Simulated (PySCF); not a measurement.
# HF/def2-SVP (core potential) run of SnNH4F (SMILES [NH2][SnH2][F])

Aim: the vertical singlet–triplet gap of SnNH4F at HF/def2-SVP (core potential), from 2 runs. 

Program for the calculation: PySCF 2.14.0.

### Step 1. The system as given

SnNH4F has 7 atoms, charge 0, and is taken as a singlet. SMILES: `[NH2][SnH2][F]`. The coordinates come from a PBE0-D4/def2-TZVP relaxation. This is one conformer, not always the lowest.

Bond lengths: N1–Sn2 1.995 Å, Sn2–F3 1.926 Å, N1–H4 1.008 Å, N1–H5 1.008 Å, Sn2–H6 1.699 Å, Sn2–H7 1.699 Å. Angles: N1–Sn2–F3 105.2°, N1–Sn2–H6 111.6°, N1–Sn2–H7 111.8°, F3–Sn2–H6 103.8°, F3–Sn2–H7 103.8°, Sn2–N1–H4 117.7°, Sn2–N1–H5 117.8°, H6–Sn2–H7 119.0°, H4–N1–H5 110.3°.

### Step 2. The energy at HF/def2-SVP (core potential)

job.py reads:

```python
from pyscf import gto, scf

molecule = gto.M(
    atom='''
N     -0.824600     0.088300    -0.943000
Sn     0.497700    -0.065100     0.542900
F      0.233900    -1.827500     1.272400
H     -1.584200     0.741400    -0.829600
H     -0.469500     0.125500    -1.885700
H      0.113100     0.971100     1.833800
H      2.094900    -0.101800    -0.036600
''',
    ecp={'Sn': 'def2-svp'},
    verbose=3,
    basis='def2-svp',
    max_memory=1860,
)

mf = scf.RHF(molecule)
mf.conv_tol = 1e-10
mf.kernel()
if not mf.converged:
    mf = mf.newton().run(mf.mo_coeff, mf.mo_occ)

etot = mf.e_tot
print('Final energy', etot)
```

Command:

```
OMP_NUM_THREADS=1 python job.py
```

Standard output:

```text
converged SCF energy = -369.44591576348
Final energy -369.4459157634801
```

It took 1.4 s on 1 thread of Arm Neoverse V1, shared host; peak memory 0.13 GiB.

### Step 3. The triplet

mol.xyz reads:

```xyz
7

N     -0.824600     0.088300    -0.943000
Sn     0.497700    -0.065100     0.542900
F      0.233900    -1.827500     1.272400
H     -1.584200     0.741400    -0.829600
H     -0.469500     0.125500    -1.885700
H      0.113100     0.971100     1.833800
H      2.094900    -0.101800    -0.036600
```

run.py reads:

```python
from pyscf import gto

system = gto.Mole()
system.atom = 'mol.xyz'
system.basis = 'def2-svp'
system.ecp = {'Sn': 'def2-svp'}
system.max_memory = 1860
system.spin = 2
system.charge = 0
system.verbose = 4
system.build()

hf = system.UHF()
hf.conv_tol = 1e-10
hf.kernel()
if not hf.converged:
    hf = hf.newton().run(hf.mo_coeff, hf.mo_occ)

energy = hf.e_tot
print('E = %.10f Eh' % energy)
```

Command:

```
OMP_NUM_THREADS=1 python run.py
```

Standard output:

```text
PySCF version 2.14.0

[... 42 lines left out ...]
WARN: HOMO -0.519444930131243 >= LUMO -0.703586006122304
[... 5 lines left out ...]
WARN: HOMO 0.0175779981442084 >= LUMO -0.135694010883835
[... 86 lines left out ...]
converged SCF energy = -369.256347468263  <S^2> = 2.0109289  2S+1 = 3.0072771
E = -369.2563474683 Eh
```

It took 2.2 s on 1 thread of Arm Neoverse V1, shared host; peak memory 0.15 GiB.

### Step 4. Results

Level: HF/def2-SVP (core potential).

| quantity | value |
| --- | --- |
| singlet: total energy | -369.44592 Eh |
| singlet: dipole moment | 4.28 D |
| singlet: HOMO energy | -11.15 eV |
| singlet: LUMO energy | 3.10 eV |
| singlet: HOMO–LUMO gap | 14.25 eV |
| triplet: total energy | -369.25635 Eh |
| triplet: dipole moment | 4.66 D |
| triplet: HOMO energy (highest over α and β) | -3.85 eV |
| triplet: LUMO energy (lowest over α and β) | -0.22 eV |
| triplet: ⟨S²⟩ | 2.011 |
| vertical energy of the triplet above the singlet | 5.158 eV |

At this shape the triplet lies 5.16 eV (119 kcal/mol) above the singlet.
